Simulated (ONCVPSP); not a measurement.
**Pseudopotential generation for Cu: ONCV, PBE**

Aim: build the potential from the settings below, then test how well it stands in for the atom: other configurations, scattering, ghost states and the plane-wave cutoff that it needs.

The numbers are computed with ONCVPSP 4.0.1.1 (patched build) (PBE, scalar-relativistic, spin-unpolarised reference atom).

## (1) The atom and the settings

Typed settings, in words:

```json
{
  "element": "copper (Cu, Z = 29)",
  "type": "optimised norm-conserving Vanderbilt (ONCV)",
  "frozen core": "[Ne]",
  "valence charge": "19",
  "reference configuration": "3s2 3p6 3d10 4s0.5 (charge +0.5)",
  "partial waves": "3s+4s: rc 1.40 bohr, ncon 5, nbas 9, qcut 9.6 1/bohr, 2 projectors; 3p: rc 0.75 bohr, ncon 3, nbas 6, qcut 10.6 1/bohr, 2 projectors, debl 2.6 Ha; 3d: rc 1.30 bohr, ncon 4, nbas 9, qcut 14.1 1/bohr, 2 projectors, debl 0.4 Ha",
  "local potential": "polynomial inside 0.50 bohr (lpopt 5, dvloc0 1 Ha)",
  "core correction": "Teter function fitted to the true core (icmod 2), fcfact 0.65"
}
```

## (2) Generation

Contents of Cu.dat:

```
# ATOM AND REFERENCE CONFIGURATION
# atsym  z   nc   nv     iexc    psfile
  Cu 29.00    3    4        4      upf
#
#   n    l    f
    1    0    2.00
    2    0    2.00
    2    1    6.00
    3    0    2.00
    3    1    6.00
    3    2   10.00
    4    0    0.50
#
# PSEUDOPOTENTIAL AND OPTIMIZATION
# lmax
    2
#
#   l,   rc,      ep,       ncon, nbas, qcut
    0    1.40    0.00    5    9    9.60
    1    0.75    0.00    3    6   10.60
    2    1.30    0.00    4    9   14.10
#
# LOCAL POTENTIAL
# lloc, lpopt,  rc(5),   dvloc0
    4    5    0.50    1.00
#
# VANDERBILT-KLEINMAN-BYLANDER PROJECTORs
# l, nproj, debl
    0    2    3.70
    1    2    2.60
    2    2    0.40
#
# MODEL CORE CHARGE
# icmod, fcfact, rcfact
    2    0.65    0.60
#
# LOG DERIVATIVE ANALYSIS
# epsh1, epsh2, depsh
   -6.00    5.00    0.04
#
# OUTPUT GRID
# rlmax, drl
    6.00    0.01
#
# TEST CONFIGURATIONS
# ncnf
    4
# nvcnf
#   n    l    f
    4
    3    0    2.00
    3    1    6.00
    3    2   10.00
    4    0    1.00
#
    4
    3    0    2.00
    3    1    6.00
    3    2   10.00
    4    0    0.00
#
    4
    3    0    2.00
    3    1    6.00
    3    2    9.00
    4    0    0.00
#
    5
    3    0    2.00
    3    1    6.00
    3    2   10.00
    4    0    0.00
    4    1    1.00
#
```

On the command line:

```
$ oncvpsp.x < Cu.dat > Cu.out
```

The output, Cu.out (without the consistency checks and plot data):

```text
ONCVPSP  (Optimized Norm-Conservinng Vanderbilt PSeudopotential)
scalar-relativistic version 4.0.1.1, modified

#   n    l    f        energy (Ha)
    1    0    2.00    -3.2542464E+02
    2    0    2.00    -3.9191067E+01
    2    1    6.00    -3.3844494E+01
    3    0    2.00    -4.3652712E+00
    3    1    6.00    -2.8018009E+00
    3    2   10.00    -3.3555824E-01
    4    0    0.50    -2.9759291E-01

Reference configufation results
  iterations    36
  all-electron total energy (Ha)   -1.65473295D+03

Begin loop to  construct optimized pseudo wave functions
and semi-local pseudopoentials for all angular momenta

Calculating optimized projector #   1

 for l=   0

    Fraction of norm inside rc  0.981075
    Optimizing pswf for qcut=   9.59 a_B^-1,  ecut=  45.99 Ha
    Residual kinetic energy error=  3.03D-06 Ha

    Energy error per electron        Cutoff
         Ha          eV             Ha
         0.01000     0.27211       12.39
         0.00100     0.02721       29.03
         0.00010     0.00272       36.73
         0.00001     0.00027       42.71

Calculating optimized projector #   2

 for l=   0

    Fraction of norm inside rc  0.065681
    Optimizing pswf for qcut=   9.59 a_B^-1,  ecut=  45.99 Ha
    Residual kinetic energy error=  2.49D-06 Ha

    Energy error per electron        Cutoff
         Ha          eV             Ha
         0.01000     0.27211        8.99
         0.00100     0.02721       22.71
         0.00010     0.00272       34.61
         0.00001     0.00027       41.91

WARNING wellstate: negative energy specified for n= 4 l=  1
WARNING scattering state with energy  0.25000000
WARNING will be used for the first projector

   Wellstate for l =  1  n =  4
     eigenvalue =   0.2500
     asymptotic potential =   0.7500
     half-point radius =  2.7317

Calculating optimized projector #   1

 for l=   1

    Fraction of norm inside rc  0.560610
    Optimizing pswf for qcut=  10.57 a_B^-1,  ecut=  55.91 Ha
    Residual kinetic energy error=  5.36D-04 Ha

    Energy error per electron        Cutoff
         Ha          eV             Ha
         0.01000     0.27211       33.81
         0.00100     0.02721       43.20
         0.00010     0.00272      190.44

Calculating optimized projector #   2

 for l=   1

    Fraction of norm inside rc  0.037767
    Optimizing pswf for qcut=  10.57 a_B^-1,  ecut=  55.91 Ha
    Residual kinetic energy error=  5.72D-05 Ha

    Energy error per electron        Cutoff
         Ha          eV             Ha
         0.01000     0.27211       25.93
         0.00100     0.02721       35.51
         0.00010     0.00272       44.52
         0.00001     0.00027      165.05

   Wellstate for l =  2  n =  4
     eigenvalue =   0.0644
     asymptotic potential =   0.5644
     half-point radius = 11.5469

Calculating optimized projector #   1

 for l=   2

    Fraction of norm inside rc  0.754802
    Optimizing pswf for qcut=  14.09 a_B^-1,  ecut=  99.29 Ha
    Residual kinetic energy error=  2.13D-06 Ha

    Energy error per electron        Cutoff
         Ha          eV             Ha
         0.01000     0.27211       58.13
         0.00100     0.02721       69.56
         0.00010     0.00272       79.20
         0.00001     0.00027       87.66

Calculating optimized projector #   2

 for l=   2

    Fraction of norm inside rc  0.022123
    Optimizing pswf for qcut=  14.09 a_B^-1,  ecut=  99.29 Ha
    Residual kinetic energy error=  2.46D-09 Ha

    Energy error per electron        Cutoff
         Ha          eV             Ha
         0.01000     0.27211       37.68
         0.00100     0.02721       53.38
         0.00010     0.00272       66.23
         0.00001     0.00027       76.15

Construct Vanderbilt / Kleinmman-Bylander projectors

B matrix Hermiticity error, ll=   0
   1   2    4.5001E-04

  Orthonormal projector coefficients  2.9467E+01  2.6875E+00

B matrix Hermiticity error, ll=   1
   1   2    4.2029E-04

  Orthonormal projector coefficients  2.1676E+01  3.1939E+00

B matrix Hermiticity error, ll=   2
   1   2    2.0696E-05

  Orthonormal projector coefficients -8.5206E+00 -5.1863E+00

Model core correction analysis
  based on d2Exc/dn_idn_j

d2excae - all-electron derivatives

   -4.329577D-02   -4.005227D-02   -2.772794D-02   -1.825044D-03
   -4.005245D-02   -3.839134D-02   -2.740926D-02   -2.241321D-03
   -2.772829D-02   -2.740947D-02   -2.498039D-02   -8.510068D-03
   -1.824774D-03   -2.240702D-03   -8.508478D-03   -4.048504D-02

d2excps - pseudofunction derivatives with no core correction

   -5.500693D-02   -4.119950D-02   -2.858766D-02   -2.689154D-03
   -4.120154D-02   -3.923028D-02   -2.972453D-02   -2.339463D-03
   -2.858827D-02   -2.972469D-02   -2.621914D-02   -8.446373D-03
   -2.689347D-03   -2.338848D-03   -8.444783D-03   -4.053738D-02

rms 2nd derivative error    3.119996E-03

amplitude prefactor, scale prefactor
   13.0015    1.1564

d2excps - pseudofunction derivatives with core correction

   -3.921327D-02   -3.752087D-02   -2.800597D-02   -1.752296D-03
   -3.752086D-02   -3.777320D-02   -2.949853D-02   -2.120170D-03
   -2.800610D-02   -2.949868D-02   -2.630502D-02   -8.406098D-03
   -1.752014D-03   -2.119546D-03   -8.404507D-03   -4.048203D-02

rms 2nd derivative error    1.592293E-03

Pseudoatom total energy -194.593172

Diagnostic tests using Vanderbilt-Kleinman-Bylander pseudopotentials
  1 or more projectors used as specified by nproj input data

   l    rcore       rmatch      e in        delta e   norm test  slope test

   0   1.4020244   1.4445929  -4.3652712   0.0000056   1.0002348   1.0002036
   0   1.4020244   1.4445929  -0.2975929   0.0000029   1.0000285   1.0000219

   1   0.7526024   0.7754530  -2.8018009   0.0000240   1.0002237   1.0003839
   1   0.7526024   0.7754530   0.2500000   0.0002029   1.0005397   1.0005397

   2   1.3049077   1.3445275  -0.3355582  -0.0000039   1.0001345   1.0001414
   2   1.3049077   1.3445275   0.0644418  -0.0000035   1.0002214   1.0002214

 Testing for bound ghosts
   n   l    E NL Schr. Eq   E Basis Diag.   E Cutoff

   1   0       -4.365266       -4.365263    178.74
   2   0       -0.297590       -0.211491    178.74

   2   1       -2.801777       -2.792733    271.56

   3   2       -0.335562       -0.330136    260.32

 Testing for highly-localized positive-energy ghosts
       l    <radius>/rc     E Basis Diag.   E Cutoff

       0        0.563010        7.676125    178.74  WARNING - GHOST(+)

Test configuration 0

   n   l     f        eae           eps        diff
   1   0  2.0000 -325.42463590
   2   0  2.0000  -39.19106666
   2   1  6.0000  -33.84449351
   3   0  2.0000   -4.36527124   -4.36526568    5.56D-06
   3   1  6.0000   -2.80180085   -2.80177686    2.40D-05
   3   2 10.0000   -0.33555824   -0.33556209   -3.86D-06
   4   0  0.5000   -0.29759291   -0.29758997    2.94D-06

    Total energies and differences
      AE_ref= -1.65473295D+03  AE_tst= -1.65473295D+03  dif=  0.00D+00
      PS_ref= -1.94593172D+02  PS_tst= -1.94593172D+02  dif= -1.93D-11
      PSP excitation error=  1.93D-11

Test configuration 1

   n   l     f        eae           eps        diff
   1   0  2.0000 -325.27451999
   2   0  2.0000  -39.04522397
   2   1  6.0000  -33.69828223
   3   0  2.0000   -4.21529237   -4.21540708   -1.15D-04
   3   1  6.0000   -2.65123870   -2.65141254   -1.74D-04
   3   2 10.0000   -0.18516466   -0.18514197    2.27D-05
   4   0  1.0000   -0.16941097   -0.16946373   -5.28D-05

    Total energies and differences
      AE_ref= -1.65473295D+03  AE_tst= -1.65484922D+03  dif= -1.16D-01
      PS_ref= -1.94593172D+02  PS_tst= -1.94709412D+02  dif= -1.16D-01
      PSP excitation error= -3.57D-05

Test configuration 2

   n   l     f        eae           eps        diff
   1   0  2.0000 -325.59186900
   2   0  2.0000  -39.35290449
   2   1  6.0000  -34.00678728
   3   0  2.0000   -4.53200588   -4.53189437    1.12D-04
   3   1  6.0000   -2.96913099   -2.96888237    2.49D-04
   3   2 10.0000   -0.50194273   -0.50198493   -4.22D-05

    Total energies and differences
      AE_ref= -1.65473295D+03  AE_tst= -1.65454971D+03  dif=  1.83D-01
      PS_ref= -1.94593172D+02  PS_tst= -1.94409945D+02  dif=  1.83D-01
      PSP excitation error=  1.09D-05

Test configuration 3

   n   l     f        eae           eps        diff
   1   0  2.0000 -326.21755518
   2   0  2.0000  -39.99094519
   2   1  6.0000  -34.64342349
   3   0  2.0000   -5.15541721   -5.15560912   -1.92D-04
   3   1  6.0000   -3.58743895   -3.58754951   -1.11D-04
   3   2  9.0000   -1.08881248   -1.08849145    3.21D-04

    Total energies and differences
      AE_ref= -1.65473295D+03  AE_tst= -1.65376575D+03  dif=  9.67D-01
      PS_ref= -1.94593172D+02  PS_tst= -1.93625976D+02  dif=  9.67D-01
      PSP excitation error= -2.34D-06

Test configuration 4

   n   l     f        eae           eps        diff
   1   0  2.0000 -325.35257577
   2   0  2.0000  -39.11764987
   2   1  6.0000  -33.77112875
   3   0  2.0000   -4.29346797   -4.29359142   -1.23D-04
   3   1  6.0000   -2.73003682   -2.72999842    3.84D-05
   3   2 10.0000   -0.26287165   -0.26288170   -1.00D-05
   4   1  1.0000   -0.06302347   -0.06301122    1.22D-05

    Total energies and differences
      AE_ref= -1.65473295D+03  AE_tst= -1.65469714D+03  dif=  3.58D-02
      PS_ref= -1.94593172D+02  PS_tst= -1.94557344D+02  dif=  3.58D-02
      PSP excitation error= -2.04D-05
```

Run time: 6.4 s. Hardware: 1 thread of Neoverse-N1, shared host.

The projector energies used in the p channel were -2.802, 0.250 Ha; the program set a typed value aside.

Partial waves on a coarse radial grid (AE all-electron, PS pseudo):

```csv
r (bohr),3p AE,3p PS,3s AE,3s PS
0.070,-0.4807,0.0426,-0.0316,0.2163
0.140,-0.6381,0.1641,-0.6699,0.4256
0.210,-0.3334,0.3463,-0.5600,0.6210
0.280,0.1368,0.5614,-0.0636,0.7957
0.350,0.5768,0.7776,0.4756,0.9440
0.420,0.9076,0.9673,0.8993,1.0601
0.490,1.1165,1.1119,1.1681,1.1401
0.560,1.2201,1.2021,1.2977,1.1821
0.630,1.2433,1.2338,1.3211,1.1866
0.700,1.2111,1.2097,1.2732,1.1565
0.770,1.1442,1.1439,1.1826,1.0975
0.840,1.0574,1.0572,1.0699,1.0162
0.910,0.9618,0.9616,0.9497,0.9203
0.980,0.8644,0.8642,0.8309,0.8173
1.050,0.7697,0.7696,0.7189,0.7138
1.120,0.6806,0.6805,0.6167,0.6152
1.190,0.5984,0.5983,0.5254,0.5250
1.260,0.5237,0.5236,0.4451,0.4450
1.330,0.4567,0.4566,0.3753,0.3752
1.400,0.3971,0.3970,0.3153,0.3153
1.470,0.3443,0.3443,0.2641,0.2640
1.540,0.2980,0.2980,0.2206,0.2205
1.610,0.2574,0.2574,0.1838,0.1837
1.680,0.2220,0.2220,0.1528,0.1528
1.750,0.1913,0.1912,0.1269,0.1269
1.820,0.1646,0.1646,0.1052,0.1052
```

Densities times 4π (e/bohr³); a dash where the program caps the true core:

```csv
r (bohr),pseudo valence,true core,model core
0.070,21.71,–,842.8
0.210,39.85,748.6,397.4
0.350,67.84,79.22,77.3
0.490,77.04,6.622,3.871
0.630,59.68,0.5131,0.002898
0.770,35.09,0.03912,0.00347
0.910,18.39,0.003019,0.0008635
1.050,9.657,0.0002362,1.778e-05
1.190,5.306,1.877e-05,2.102e-05
1.330,3.055,1.563e-06,0
1.470,1.841,1e-07,0
1.610,1.159,0,0
1.750,0.7605,0,0
```

## (3) The configuration tests of the same run

Energies count from the reference configuration 3s2 3p6 3d10 4s0.5; the error is all-electron less pseudo.

| valence configuration | charge | ΔE all-electron (eV) | error AE − PS (meV) |
| --- | --- | --- | --- |
| 3s2 3p6 3d10 4s1 | 0 | -3.164 | -1.0 |
| 3s2 3p6 3d10 4s0 | +1 | 4.986 | +0.3 |
| 3s2 3p6 3d9 4s0 | +2 | 26.319 | -0.1 |
| 3s2 3p6 3d10 4s0 4p1 | 0 | 0.974 | -0.6 |

## (4) Does it scatter like the atom?

Taken from the files of the generation run. The phase is arctan(r·R′/R) of the radial function R, unwrapped, with energies in Ha. A pole is an energy at which the radial function vanishes at the test radius. The pseudo phase is shifted by a multiple of π to meet the all-electron one at the reference energy. Levels narrower than the energy grid can be missing from the poles. The last column is the largest difference on the grid between −0.5 and +0.5 Ha.

| channel | radius (bohr) | reference (Ha) | poles AE | poles PS | window around the reference with phases within 0.05 rad (Ha) | largest difference near zero (rad) |
| --- | --- | --- | --- | --- | --- | --- |
| s | 1.42 | -0.30 | -4.12 | -4.12 | the whole range | 0.000 |
| p | 0.76 | -2.80 | none | none | the whole range | 0.000 |
| d | 1.32 | -0.34 | 0.47 | 0.47 | the whole range | 0.000 |

Phases (rad) along the scan:

```csv
E (Ha),s AE,s PS,d AE,d PS
-5.96,1.194,1.194,1.291,1.291
-5.40,1.077,1.077,1.272,1.272
-4.84,0.478,0.477,1.249,1.249
-4.28,-1.455,-1.455,1.220,1.220
-3.72,-1.714,-1.715,1.182,1.182
-3.16,-1.814,-1.814,1.129,1.129
-2.60,-1.888,-1.889,1.048,1.048
-2.04,-1.966,-1.967,0.908,0.907
-1.48,-2.065,-2.065,0.600,0.600
-0.92,-2.209,-2.209,-0.203,-0.203
-0.36,-2.443,-2.443,-1.100,-1.100
0.20,-2.842,-2.842,-1.470,-1.470
0.76,-3.401,-3.402,-1.657,-1.657
1.32,-3.876,-3.878,-1.796,-1.796
1.88,-4.162,-4.164,-1.939,-1.939
2.44,-4.330,-4.332,-2.132,-2.134
3.00,-4.436,-4.439,-2.455,-2.461
3.56,-4.509,-4.512,-3.018,-3.034
4.12,-4.562,-4.567,-3.656,-3.675
4.68,-4.604,-4.611,-4.054,-4.069
```

## (5) Plane-wave cutoff and ghosts

From the same output: the cutoffs (Ha) at which the residual kinetic energy of the hardest occupied pseudo-wave falls to 1 and 0.1 mHa per electron are 70 Ha and 190 Ha.

The program's own ghost test: no bound ghost flagged; GHOST(+) flagged for s at 208.9 eV.

Cutoff (Ha) at which the first wave of each channel reaches a given error (Ha per electron):

```csv
error,s,p,d
1.0e-02,12.4,33.8,58.1
3.2e-03,22.2,38.2,64.0
1.0e-03,29.0,43.2,69.6
3.2e-04,33.4,105.9,74.3
1.0e-04,36.7,190.4,79.2
3.2e-05,39.8,259.5,83.3
```

## (6) Summary of results

| quantity | value |
| --- | --- |
| cutoffs for 1 and 0.1 mHa per electron, occupied waves | 70 Ha and 190 Ha |
| bound ghosts | none found |
| GHOST(+) flags | s at 209 eV |
| largest test error (AE − PS) | -1.0 meV, for 3s2 3p6 3d10 4s1 |
| largest phase difference near zero energy, channels read | 0.000 rad |
| rms error of d²Exc/dn², without and with the model core | 3.12 and 1.59 mHa |
| projector energies reset by the program | p: -2.802, 0.250 Ha |

The worst unpolarised test, 3s2 3p6 3d10 4s1, is off by 1.0 meV on 3.2 eV; by total energies transferability rates as very good. By its cutoff, 70 Ha for the looser tolerance, it is very hard. The tighter tolerance needs 190 Ha, and converged work needs a cutoff nearer that. At the looser tolerance the 3d wave is the slowest; 3p needs 43 Ha. It is free of bound ghosts as far as tested. Near zero energy the phases of the channels with partial waves agree within 0.001 rad. The program also flags highly localised states, GHOST(+) (s). All of this concerns the isolated atom, not yet a solid.
